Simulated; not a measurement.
# CuF2: the cost of one run

Computed with an electronic-structure code (DFT r²SCAN, scalar-relativistic, plane waves, PAW (the target; the first runs use scalar-relativistic PBE), unless a step's input says otherwise).

2 further runs of the same task are left out: 2 that didn't finish. Runs told in other sessions of the task aren't counted.

## (1) The system as given

It takes space group P2_1/c (No. 14, monoclinic). The conventional cell has a = 3.320 Å, b = 4.584 Å, c = 5.380 Å, α = 90.00°, β = 121.11°, γ = 90.00°. Around Cu (site symmetry -1) lie 4 F at 1.92 to 1.94 Å. F (site symmetry 1) is surrounded by 2 Cu at 1.92 to 1.94 Å.

Structure file:

```cif
data_structure
_symmetry_space_group_name_H-M 'P 1'
_symmetry_Int_Tables_number 1
_cell_length_a 3.3200
_cell_length_b 4.5842
_cell_length_c 5.3798
_cell_angle_alpha 90.000
_cell_angle_beta 121.110
_cell_angle_gamma 90.000
_cell_volume 70.10
loop_
_atom_site_label
_atom_site_type_symbol
_atom_site_fract_x
_atom_site_fract_y
_atom_site_fract_z
_atom_site_occupancy
Cu1 Cu 0.00000 0.00000 0.00000 1
Cu2 Cu 0.00000 0.50000 0.50000 1
F1 F 0.25580 0.29680 0.29510 1
F2 F 0.74420 0.79680 0.20490 1
F3 F 0.74420 0.70320 0.70490 1
F4 F 0.25580 0.20320 0.79510 1
```

Starting moments: Cu 1.00 μB.

## (2) Full relaxation (PBE, 8×4×4 mesh)

File input.yaml:

```yaml
crystal:
  lattice:
    - [3.3199934362, 0.0, 0.0]
    - [0.0, 4.5841795135, 0.0]
    - [-2.7796542204, 0.0, 4.6060720057]
  atoms:
    - { symbol: Cu, position: [0.0, 0.0, 0.0], spin: 1.0 }
    - { symbol: Cu, position: [0.0, 0.5, 0.5], spin: 1.0 }
    - { symbol: F, position: [0.2558, 0.2968, 0.2951] }
    - { symbol: F, position: [0.7442, 0.7968, 0.2049] }
    - { symbol: F, position: [0.7442, 0.7032, 0.7049] }
    - { symbol: F, position: [0.2558, 0.2032, 0.7951] }
basis:
  ecutwfc: 420
  ecutrho_ratio: 4
kpoints:
  mp_grid: { grid: [8, 4, 4] }
hamiltonian:
  xc: pbe
scf:
  occupations: { method: gaussian, width: 0.05 }
output:
  forces: true
  stress: true
  eigenvalues: true
  populations: true
magnetization:
  spin_polarized: true
relax:
  f_tol: 0.03
  max_steps: 60
  cell: { stress_tol: 0.3 }
```

The run is started by

```bash
> dft run input.yaml --threads 4 --pin off --max-ram 7168MiB --backend cpu --events-out ev --progress --plain --runs-dir out
```

**Question.** How long does this run take on 4 threads of Arm Neoverse V2, shared host, and how much memory does it need?

About 32 s, with a peak of 0.54 GiB.
